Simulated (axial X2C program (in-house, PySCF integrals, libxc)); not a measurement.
**All-electron X2C curves of CsFe⁻ in the non-relativistic limit (speed of light times 100)**

Aim: find the lowest determinant of CsFe⁻, scan the bond at several levels and fit the constants.

The runs use an in-house X2C program for linear molecules on PySCF integrals; all-electron X2C, Cs dyall-av2z, Fe dyall-av2z.

All values are calculated.

## 1. Input

The input, task.json:

```json
{
 "zs": [
  55,
  26
 ],
 "q": -1,
 "bas": [
  "dyall-av2z",
  "dyall-av2z"
 ],
 "levels": [
  "PBE0",
  "HF",
  "M06",
  "TPSSh"
 ],
 "cc": false,
 "r0": 3.48,
 "npts": 10,
 "nst": 2,
 "ntry": 6,
 "opt": {
  "cfac": 100
 }
}
```

Keys: zs atomic numbers; q charge; bas basis sets; levels methods (HF also brings MP2); cc coupled cluster on or off; r0 starting distance in Å; npts points asked for on the curve; nst determinants followed; ntry starts of the search; cfac factor on the speed of light (100 gives the non-relativistic limit).

Launch:

```bash
$ python so2c.py task.json out
```

The Hamiltonian is the X2C one with the speed of light multiplied by 100, which is the non-relativistic limit. Basis: Cs dyall-av2z contracted to [12s12p6d], Fe dyall-av2z contracted to [8s8p5d2f]; Gaussian nuclei, density fitting. Masses: Cs 132.905 u, Fe 55.935 u.

Notation: σ, π±, δ± give the projection m of an orbital's angular momentum (0, ±1, ±2), α and β its spin, Λ and M_S the sums; ω is the projection of a spinor's total angular momentum and Ω the sum. Logs are in hartree.

The results follow Hamiltonian by Hamiltonian and level by level.

## 2. State search with PBE0

PBE0 moves the distance from 3.480 Å to 3.703 Å and compares determinants there.

Spin-free determinants:

```
ΔE (eV)           state                                                 open shells
   0.00  M_S = 2, Λ = 2           beyond closed shells: σα, π+α, π-α, δ+α, δ+β, δ-α
   0.03  M_S = 1, Λ = 2           beyond closed shells: σβ, π+α, π-α, δ+α, δ+β, δ-α
   0.24  M_S = 2, Λ = 3  beyond closed shells: 2 × σα, π+α, π+β, π-α, δ+α, δ+β, δ-α
   0.47  M_S = 2, Λ = 1           beyond closed shells: σα, π+α, π+β, π-α, δ+α, δ-α
   0.50  M_S = 2, Λ = 1           beyond closed shells: π+α, 2 × π-α, δ+α, δ+β, δ-α
   0.50  M_S = 2, Λ = 3           beyond closed shells: 2 × π+α, π-α, δ+α, δ+β, δ-α
   0.66  M_S = 3, Λ = 1            beyond closed shells: σα, 2 × π+α, π-α, δ+α, δ-α
```

## 3. PBE0, non-rel.

State followed: M_S = 2, Λ = 2 (beyond closed shells: σα, π+α, π-α, δ+α, δ+β, δ-α). The scan is laid around 3.703 Å, a first estimate of the minimum, and this SCF restarts from the orbitals of the search.

Output at 3.703 Å:

```text
spin-free X2C-1e  PBE0
basis functions 149  fitting functions 1028  grid points 5809
iter        total energy     max residual
   1      -8819.648426715     6.78e-06
   2      -8819.648426721     1.12e-05
   3      -8819.648426722     6.41e-06
converged
one-electron -12525.51856544  Coulomb 3743.48621077  exact exchange -59.62481029  xc functional -182.34541018  nuclear repulsion 204.35414842
```

Along the bond, energies from the lowest point:

| R (Å) | E (eV) | μ (D) | HOMO (eV) | LUMO (eV) | iterations |
| --- | --- | --- | --- | --- | --- |
| 3.222 | 0.1064 | 5.22 | 0.33 | 1.14 | 13 |
| 3.370 | 0.0446 | 4.45 | 0.31 | 1.14 | 13 |
| 3.481 | 0.0177 | 3.86 | 0.29 | 1.15 | 13 |
| 3.592 | 0.0037 | 3.27 | 0.28 | 1.16 | 13 |
| 3.703 | 0.0000 | 2.69 | 0.31 | 1.16 | 3 |
| 3.833 | 0.0058 | 2.02 | 0.36 | 1.17 | 13 |
| 3.962 | 0.0196 | 1.38 | 0.39 | 1.17 | 13 |
| 4.129 | 0.0458 | 0.61 | 0.40 | 1.18 | 13 |
| 4.332 | 0.0853 | -0.24 | 0.38 | 1.18 | 13 |

Dipoles are positive if Fe is the positive end and refer to the centre of mass.

Outer orbitals at the reference distance:

```
symmetry  occupied  ε (eV)              atomic character
      σα       yes  -24.08                      98% Cs s
      σβ       yes  -24.07                      98% Cs s
     π+α       yes  -12.05                     100% Cs p
     π-α       yes  -12.05                     100% Cs p
     π+β       yes  -12.03                     100% Cs p
     π-β       yes  -12.03                     100% Cs p
      σα       yes  -11.88                      98% Cs p
      σβ       yes  -11.88                      98% Cs p
     π-α       yes   -2.93                     100% Fe d
     π+α       yes   -2.93                     100% Fe d
     δ-α       yes   -2.38                     100% Fe d
     δ+α       yes   -2.38                     100% Fe d
      σα       yes   -1.95                      98% Fe d
      σα       yes   -1.13   76% Fe s, 13% Cs s, 8% Cs p
      σβ       yes   -0.64   66% Fe s, 19% Cs s, 9% Cs p
      σβ       yes   -0.09             95% Fe d, 2% Fe s
      σα       yes    0.26  48% Cs s, 37% Cs p, 11% Fe p
     δ+β       yes    0.31                     100% Fe d
     π+α        no    1.16                     100% Cs p
     π-α        no    1.16                     100% Cs p
      σα        no    1.18   72% Cs p, 21% Cs s, 6% Fe p
      σβ        no    1.36  57% Cs s, 26% Cs p, 12% Fe p
```

PBE0 fields in the half plane through the axis: z from -2.4 to 6.0 Å across, distance from the axis 0.15 to 2.25 Å upwards; Cs lies at z = 0 and Fe at z = 3.703 Å; the ELF is damped to zero where the density is low.

log10 density (e/bohr³). Ten even steps from '0' (-3.63 ) to '9' (1.84 ):
```
00000111111000011111111110000
00111111211111111122222111000
11111222222211112222222211100
11112333333322222223333222110
11123344444332222333443322111
11223455555433223344554332211
11234456765443233446665433211
11234568986543333457876543221
```

ELF. Ten even steps from ' ' (0.01 ) to '@' (0.84 ):
```
%%##==..                    ..--==++++******++++==--::..  
%%==..        ......        ..--==++++++****++====----::  
**::      ..--++++++--..      --======++++++====--------::
==..    ::++##@@@@@@##==..    --==--::--------::::--------
::    ::++%%@@@@@@@@@@%%--  ..--==::....::::....::------==
..  ..==%%@@%%==--==%%@@**....====::..::++==......--====++
..  ::**@@@@--++%%++--%%%%::..++++----**@@%%++::::==**++++
..  ::##@@##--%%@@%%--##%%--..++**==##@@--::@@**====******
```

Re = 3.693 Å, ωe = 67.7 cm⁻¹, ωexe = 0.24 cm⁻¹, Be = 0.03139 cm⁻¹, De = 0.693 eV, μ = 2.74 D.

## 4. HF, non-rel.

Output at 3.703 Å:

```text
spin-free X2C-1e  HF
basis functions 149  fitting functions 1028  grid points 5809
iter        total energy     max residual
   1      -8816.177447402     1.40e-01
   2      -8816.210788090     1.75e-02
   3      -8816.213133833     2.03e-02
   4      -8816.215114459     3.96e-03
   5      -8816.215488713     1.55e-03
   6      -8816.215605047     5.46e-04
   7      -8816.215658706     4.15e-04
   8      -8816.215703630     2.42e-04
   9      -8816.215731920     1.79e-04
  10      -8816.215742986     1.59e-04
  11      -8816.215752076     1.48e-04
  12      -8816.215772091     1.27e-04
  13      -8816.215807549     6.67e-05
  14      -8816.215817292     2.47e-05
  15      -8816.215817707     1.51e-05
  16      -8816.215817820     5.80e-06
  17      -8816.215817834     4.16e-06
  18      -8816.215817841     2.33e-06
  19      -8816.215817842     1.20e-06
converged
one-electron -12523.97259395  Coulomb 3742.08685583  exact exchange -238.68422815  xc functional 0.00000000  nuclear repulsion 204.35414842
```

No constants are quoted: the lowest point is the long end of the scan.

## 5. M06, non-rel.

The SCF at the reference distance of 3.703 Å:

```text
spin-free X2C-1e  M06
basis functions 149  fitting functions 1028  grid points 5809
iter        total energy     max residual
   1      -8819.966533735     5.87e-02
   2      -8819.972846805     9.48e-03
   3      -8819.973139745     1.51e-02
   4      -8819.974169867     2.60e-03
   5      -8819.974382379     1.31e-03
   6      -8819.974518567     8.22e-04
   7      -8819.974618042     7.30e-04
   8      -8819.974689939     6.74e-04
   9      -8819.974748299     6.11e-04
  10      -8819.974789938     5.53e-04
  11      -8819.974825815     4.96e-04
  12      -8819.974851539     4.47e-04
  13      -8819.974872126     4.02e-04
  14      -8819.974887703     3.62e-04
  15      -8819.974900414     3.22e-04
  16      -8819.974910761     2.89e-04
  17      -8819.974919302     3.66e-04
  18      -8819.974926007     4.11e-04
  19      -8819.974930876     2.59e-04
  20      -8819.974935442     2.12e-04
  21      -8819.974939785     1.95e-04
  22      -8819.974944211     1.93e-04
  23      -8819.974948613     1.88e-04
  24      -8819.974952979     1.88e-04
  25      -8819.974956410     3.35e-04
  26      -8819.974960059     3.33e-04
  27      -8819.974963388     2.76e-04
  28      -8819.974966786     2.24e-04
  29      -8819.974970277     2.00e-04
  30      -8819.974973580     1.93e-04
  31      -8819.974977092     1.96e-04
  32      -8819.974980510     1.99e-04
  33      -8819.974984055     2.00e-04
  34      -8819.974987992     2.23e-04
  35      -8819.974992638     2.06e-04
  36      -8819.974996573     2.07e-04
  37      -8819.974999629     2.15e-04
  38      -8819.975002662     2.16e-04
  39      -8819.975005661     2.17e-04
  40      -8819.975008834     2.17e-04
  41      -8819.975012041     2.18e-04
  42      -8819.975015035     2.26e-04
  43      -8819.975017374     2.71e-04
  44      -8819.975019684     3.00e-04
  45      -8819.975021959     3.15e-04
  46      -8819.975025788     2.84e-04
  47      -8819.975028893     2.94e-04
  48      -8819.975031796     3.14e-04
  49      -8819.975034506     3.62e-04
  50      -8819.975037395     3.85e-04
  51      -8819.975040414     3.95e-04
  52      -8819.975043286     4.11e-04
  53      -8819.975046101     4.26e-04
  54      -8819.975048578     4.51e-04
  55      -8819.975051312     4.60e-04
  56      -8819.975054983     4.37e-04
  57      -8819.975058458     4.22e-04
  58      -8819.975062950     3.70e-04
  59      -8819.975067649     3.30e-04
  60      -8819.975071881     3.05e-04
  61      -8819.975074844     3.23e-04
  62      -8819.975077396     3.24e-04
  63      -8819.975082929     2.18e-04
  64      -8819.975087189     2.10e-04
  65      -8819.975091526     2.01e-04
  66      -8819.975095790     1.97e-04
  67      -8819.975098842     1.97e-04
  68      -8819.975102243     1.87e-04
  69      -8819.975104935     1.95e-04
  70      -8819.975107892     2.57e-04
  71      -8819.975110601     3.76e-04
  72      -8819.975112710     2.90e-04
  73      -8819.975114316     2.65e-04
  74      -8819.975115623     1.29e-04
  75      -8819.975116706     1.20e-04
  76      -8819.975117412     1.14e-04
  77      -8819.975118070     1.09e-04
  78      -8819.975118659     1.03e-04
  79      -8819.975119419     1.16e-04
  80      -8819.975120012     1.18e-04
NOT converged
one-electron -12524.15616312  Coulomb 3742.12830744  exact exchange -64.39578504  xc functional -177.90562772  nuclear repulsion 204.35414842
```

No constants are quoted: only 0 points converged.

## 6. TPSSh, non-rel.

Output at 3.703 Å:

```text
spin-free X2C-1e  TPSSh
basis functions 149  fitting functions 1028  grid points 5809
iter        total energy     max residual
   1      -8819.935478086     6.66e-02
   2      -8819.612471139     2.09e-01
   3      -8819.920213303     6.11e-02
   4      -8819.921445971     4.64e-02
   5      -8819.717246879     1.58e-01
   6      -8819.886330883     6.49e-02
   7      -8819.778298626     1.32e-01
   8      -8819.927467878     3.92e-02
   9      -8819.927745164     3.85e-02
  10      -8819.933463563     5.42e-03
  11      -8819.934102974     2.31e-02
  12      -8819.933829373     2.52e-02
  13      -8819.935890179     9.84e-03
  14      -8819.935939015     1.72e-02
  15      -8819.937757065     5.91e-03
  16      -8819.937835548     4.13e-03
  17      -8819.937924912     1.76e-03
  18      -8819.938027393     1.08e-03
  19      -8819.938041178     7.03e-04
  20      -8819.938048641     6.64e-05
  21      -8819.938049023     3.63e-05
  22      -8819.938049099     3.67e-05
  23      -8819.938049137     1.35e-05
  24      -8819.938049141     1.28e-05
  25      -8819.938049142     1.16e-06
converged
one-electron -12524.13434368  Coulomb 3742.04819665  exact exchange -23.84294612  xc functional -218.36310442  nuclear repulsion 204.35414842
```

Re = 3.701 Å, ωe = 62.9 cm⁻¹, ωexe = 0.211 cm⁻¹, Be = 0.03126 cm⁻¹, De = 0.885 eV, μ = 4.29 D.

## 7. Correlated methods, non-rel.

Correlated methods: 18 electrons correlated (frozen shells, counted by type: Cs 4 s, 3 p, 2 d; Fe 3 s, 2 p), 200 virtual spinors in MP2.

MP2: No constants are quoted: the reference is strongly spin-contaminated.

## 8. A higher determinant, non-rel.

State: M_S = 1, Λ = 2 (beyond closed shells: σβ, π+α, π-α, δ+α, δ+β, δ-α).

Output at the reference distance:

```text
spin-free X2C-1e  PBE0
basis functions 149  fitting functions 1028  grid points 5809
iter        total energy     max residual
   1      -8819.647378811     1.38e-05
   2      -8819.647378847     9.47e-06
   3      -8819.647378862     1.12e-05
   4      -8819.647378877     8.45e-06
   5      -8819.647378893     3.69e-06
   6      -8819.647378895     2.26e-06
converged
one-electron -12525.39635986  Coulomb 3743.36449802  exact exchange -59.62475660  xc functional -182.34490887  nuclear repulsion 204.35414842
```

| R (Å) | E above the lowest PBE0 point (eV) |
| --- | --- |
| 3.222 | 0.127 |
| 3.370 | 0.067 |
| 3.481 | 0.042 |
| 3.592 | 0.030 |
| 3.703 | 0.029 |
| 3.833 | 0.037 |
| 3.962 | 0.053 |
| 4.129 | 0.083 |
| 4.332 | 0.128 |

Re = 3.666 Å, ωe = 70.3 cm⁻¹, ωexe = 0.219 cm⁻¹, Be = 0.03185 cm⁻¹, μ = 2.90 D. ⟨S²⟩ = 3.04 against 2.00 for a pure state, so this determinant mixes spins. Te = 0.03 eV.

## 9. The non-rel. curves together

Energy (eV) of the followed determinant, non-rel., from each level's lowest point:

| R (Å) | PBE0 | HF | MP2 (spin-contaminated) | TPSSh |
| --- | --- | --- | --- | --- |
| 3.222 | 0.106 | 0.393 | 0.115 | 0.098 |
| 3.370 | 0.045 | 0.265 | 0.038 | 0.041 |
| 3.481 | 0.018 | 0.193 | 0.007 | 0.017 |
| 3.592 | 0.004 | 0.137 | 0.000 | 0.004 |
| 3.703 | 0.000 | 0.093 | 0.008 | 0.000 |
| 3.833 | 0.006 | 0.055 | 0.029 | 0.005 |
| 3.962 | 0.020 | 0.029 | 0.058 | 0.016 |
| 4.129 | 0.046 | 0.009 | 0.102 | 0.038 |
| 4.332 | 0.085 | 0.000 | 0.161 | 0.073 |

The whole job took 6.4 min on 1 thread of Arm Neoverse N1, shared host.

## 10. Constants

Lowest determinant that the search found at its distance, non-rel.: M_S = 2, Λ = 2 (beyond closed shells: σα, π+α, π-α, δ+α, δ+β, δ-α).

| Hamiltonian | level | Re (Å) | ωe (cm⁻¹) | De (eV) |
| --- | --- | --- | --- | --- |
| non-rel. | PBE0 | 3.693 | 67.7 | 0.693 |
| non-rel. | TPSSh | 3.701 | 62.9 | 0.885 |

No constants: non-rel. HF (the lowest point is the long end of the scan); non-rel. MP2 (the reference is strongly spin-contaminated); non-rel. M06 (only 0 points converged).

Time per point (s) on 1 thread of Arm Neoverse N1, shared host (non-rel. runs); the times are rough: PBE0 1.1, TPSSh 3.2.

In words: Bond lengths run from 3.693 Å (non-rel. PBE0) to 3.701 Å (non-rel. TPSSh). The highest occupied level is positive at the mean-field levels quoted, but negative in the Hartree–Fock runs, so self-interaction plays a part.

De refers to Cs- + Fe; at TPSSh, spin-free, to Cs + Fe-, each in the lowest determinant found, which need not be this curve's own limit. The state is a single determinant with fixed occupations, the lowest that a limited PBE0 search found. De is counted from the lowest determinant-based energies of the atoms at the same level, without counterpoise correction. The meta-GGAs lack a current-density term, which matters for open shells with orbital currents, atoms included. With several unpaired electrons one determinant need not be a pure state. At some level an empty orbital lies below a filled one. These are model numbers, with the speed of light changed.
